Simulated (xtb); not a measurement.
# B2SiH6O (SMILES OBB[SiH3]): GFN0-xTB

We compute a geometry optimisation of B2SiH6O. 

The results are computed with xtb 6.7.1.

6 further runs of the same task are left out: 6 set aside as unsound or not needed.

## (1) Starting point

B2SiH6O has 10 atoms, charge 0, and is taken as a singlet. As SMILES, `OBB[SiH3]`. All atoms were displaced at random from a relaxed shape. The run starts from this shape.

Bond lengths: O1–B2 1.337 Å, B2–B3 1.592 Å, B3–Si4 1.930 Å, O1–H5 0.922 Å, B2–H6 1.185 Å, B3–H7 1.094 Å, Si4–H8 1.563 Å, Si4–H9 1.504 Å, Si4–H10 1.518 Å. Some angles: O1–B2–B3 128.0°, B2–B3–Si4 124.3°, O1–B2–H6 113.5°, B3–B2–H6 116.7°, B2–O1–H5 113.9°, B2–B3–H7 120.8°, Si4–B3–H7 114.8°, B3–Si4–H8 117.0°, B3–Si4–H9 115.4°, B3–Si4–H10 116.9°.

## (2) A geometry optimisation at GFN0-xTB

File detailed.inp:

```
$chrg 0
$spin 0
$end
```

File struc.xyz:

```xyz
10
B2H6OSi
O     -1.613650     0.791300    -1.537460
B     -0.717800     1.128500    -0.603950
B      0.657580     0.404400    -0.259210
Si     0.809390    -1.177340     0.837040
H     -2.320650     1.378430    -1.605990
H     -1.140980     1.882160     0.207260
H      1.600810     0.762790    -0.680970
H     -0.521090    -1.890200     1.243440
H      1.626420    -2.294320     0.247430
H      1.423540    -1.001920     2.214440
```

Command:

```sh
$ xtb struc.xyz -I detailed.inp -o tight --gfn 0 > out.txt
```

Log:

```text
* xtb version 6.7.1
[...]
          :  # basis functions                  34          :
[...]
          :  # electrons                        22          :
[...]
 Zeroth order Hamiltonian       ...        0 min,  0.001 sec ( 10.182%)
[...]
   *** GEOMETRY OPTIMIZATION CONVERGED AFTER 22 ITERATIONS ***
[...]
         ::                     SUMMARY                     ::
         :::::::::::::::::::::::::::::::::::::::::::::::::::::
         :: total energy             -11.018676178523 Eh    ::
         :: gradient norm              0.000089070394 Eh/a0 ::
         :: HOMO-LUMO gap              2.405178054242 eV    ::
         ::.................................................::
         :: H0 energy                -11.072933424686 Eh    ::
         :: repulsion energy           0.126981006190 Eh    ::
         :: electrostat energy        -0.063317454401 Eh    ::
         :: -> Gsolv                   0.000000000000 Eh    ::
         ::    -> Gsasa                0.000000000000 Eh    ::
         ::    -> Gshift               0.000000000000 Eh    ::
         :: dispersion energy         -0.001960849427 Eh    ::
         :: short-range corr.         -0.007445456198 Eh    ::
         :: add. restraining           0.000000000000 Eh    ::
         :: total charge              -0.000000000000 e     ::
         :::::::::::::::::::::::::::::::::::::::::::::::::::::
[...]
        11        2.0000           -0.3802506             -10.3471 (HOMO)
        12                         -0.2918619              -7.9420 (LUMO)
[...]
     #   Z          covCN         q      C6AA      α(0)
     1   8 O        1.594    -0.512    23.028     6.489
     2   5 B        2.675     0.047    35.469     9.748
     3   5 B        2.841    -0.153    41.406    10.482
     4  14 Si       3.697     0.474   138.270    21.737
     5   1 H        0.806     0.289     0.756     1.365
     6   1 H        0.913     0.065     2.140     2.288
     7   1 H        0.928     0.070     2.081     2.256
     8   1 H        0.919    -0.086     5.112     3.536
     9   1 H        0.919    -0.093     5.327     3.610
    10   1 H        0.919    -0.100     5.575     3.693
[...]
          | TOTAL ENERGY              -11.018676178523 Eh   |
          | GRADIENT NORM               0.000089070394 Eh/α |
          | HOMO-LUMO GAP               2.405178054242 eV   |
           -------------------------------------------------
[...]
```

Standard error:

```text
normal termination of xtb
```

It also wrote xtbopt.xyz:

```text
10
 energy: -11.018676178523 gnorm: 0.000089070394 xtb: 6.7.1
O           -1.54354322902366        0.80427834195828       -1.57288128483005
B           -0.77617670504159        1.13807377581806       -0.54291991427239
B            0.55738194237946        0.34815191704605       -0.22891847392158
Si           0.78156736201367       -1.25308894034028        0.87007222513758
H           -2.34739876814563        1.28986042001918       -1.72954563617094
H           -1.10165992145007        2.03121143128308        0.22785757530886
H            1.63101006442952        0.76870570844924       -0.55031549320207
H           -0.45809355267658       -1.91580588474328        1.27180821795396
H            1.57664092126668       -2.28045372433128        0.20332689288557
H            1.48384188624822       -0.94713304515901        2.11354589111106
```

Run time: 0.21 s. Hardware: 1 thread of Intel Xeon at 2.50GHz (Skylake/Cascade Lake), shared host.

Steps, from the record of the run:

```csv
step,energy from the first frame kept (eV)
0,0.0000
1,-0.2993
2,-0.3527
3,-0.3613
4,-0.3662
5,-0.3682
6,-0.3689
7,-0.3691
8,-0.3692
9,-0.3692
10,-0.3693
11,-0.3693
12,-0.3693
13,-0.3694
14,-0.3694
15,-0.3694
16,-0.3695
17,-0.3695
18,-0.3695
19,-0.3696
20,-0.3696
21,-0.3696
```

After the run. Bond lengths: O1–B2 1.327 Å, B2–B3 1.581 Å, B3–Si4 1.955 Å, O1–H5 0.952 Å, B2–H6 1.224 Å, B3–H7 1.197 Å, Si4–H8 1.462 Å, Si4–H9 1.460 Å, Si4–H10 1.460 Å. Some angles: O1–B2–B3 121.1°, B2–B3–Si4 128.1°, O1–B2–H6 121.2°, B3–B2–H6 117.6°, B2–O1–H5 119.2°, B2–B3–H7 121.8°, Si4–B3–H7 109.6°, B3–Si4–H8 115.4°, B3–Si4–H9 112.5°, B3–Si4–H10 111.2°.

## (3) Summary of results

At GFN0-xTB:

```
                      quantity         value
       total energy at the end  -11.01868 Eh
                 dipole moment        3.86 D
                   HOMO energy     -10.35 eV
                   LUMO energy      -7.94 eV
                 HOMO–LUMO gap       2.41 eV
             dispersion energy  -5.15 kJ/mol
mean polarisability (D4 model)    65.2 bohr³
```

At the final geometry: Bond lengths: O1–B2 1.327 Å, B2–B3 1.581 Å, B3–Si4 1.955 Å, O1–H5 0.952 Å, B2–H6 1.224 Å, B3–H7 1.197 Å, Si4–H8 1.462 Å, Si4–H9 1.460 Å, Si4–H10 1.460 Å. Some angles: O1–B2–B3 121.1°, B2–B3–Si4 128.1°, O1–B2–H6 121.2°, B3–B2–H6 117.6°, B2–O1–H5 119.2°, B2–B3–H7 121.8°, Si4–B3–H7 109.6°, B3–Si4–H8 115.4°, B3–Si4–H9 112.5°, B3–Si4–H10 111.2°. The optimisation took 22 steps and changed the energy by -0.370 eV.
